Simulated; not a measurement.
# BaBr2: the cost of one run

Program: an electronic-structure code. Level of theory: DFT PBE+D3(BJ), scalar-relativistic, plane waves, PAW. These are calculated values, not measurements.

## Step 1: The starting structure

It takes space group P4/mmm (No. 123, tetragonal). Conventional cell: a = 3.828 Å, b = 3.828 Å, c = 6.871 Å, α = 90.00°, β = 90.00°, γ = 90.00°. Ba (site symmetry 4/mmm) is surrounded by 8 Br at 3.28 Å. Br (site symmetry 4mm) has 1 Br at 3.15 Å and 4 Ba at 3.28 Å as nearest neighbours.

Structure file:

```cif
data_structure
_symmetry_space_group_name_H-M 'P 1'
_symmetry_Int_Tables_number 1
_cell_length_a 3.8276
_cell_length_b 3.8276
_cell_length_c 6.8711
_cell_angle_alpha 90.000
_cell_angle_beta 90.000
_cell_angle_gamma 90.000
_cell_volume 100.66
loop_
_atom_site_label
_atom_site_type_symbol
_atom_site_fract_x
_atom_site_fract_y
_atom_site_fract_z
_atom_site_occupancy
Ba1 Ba 0.00000 0.00000 0.00000 1
Br1 Br 0.50000 0.50000 0.27078 1
Br2 Br 0.50000 0.50000 0.72922 1
```

A structure generator made this guess: sheets of the NdI2 type stacked, one a cell (P4/mmm, No. 123). The dimensions are guesses.

## Step 2: The guess as it stands, on a coarse mesh

input.yaml

```yaml
crystal:
  lattice:
    - [3.82755235, 0.0, 0.0]
    - [0.0, 3.82755235, 0.0]
    - [0.0, 0.0, 6.8710826]
  atoms:
    - { symbol: Ba, position: [0.0, 0.0, 0.0] }
    - { symbol: Br, position: [0.5, 0.5, 0.27077848] }
    - { symbol: Br, position: [0.5, 0.5, 0.72922152] }
basis:
  ecutwfc: 420
kpoints:
  mp_grid: { grid: [4, 4, 4] }
hamiltonian:
  xc: pbe
  dispersion: d3bj
scf:
  occupations: { method: gaussian, width: 0.1 }
  lower_state_search: "off"
output:
  forces: true
  stress: true
  eigenvalues: true
```

On the command line:

```bash
dft run input.yaml --threads 1 --pin off --max-ram 2048MiB --backend cpu --events-out ev --progress --plain --runs-dir out
```

Q: Estimate wall time and peak memory on 1 thread of Intel Xeon 6975P-C (Granite Rapids), shared host.

About 1.8 s, with a peak of 0.45 GiB.
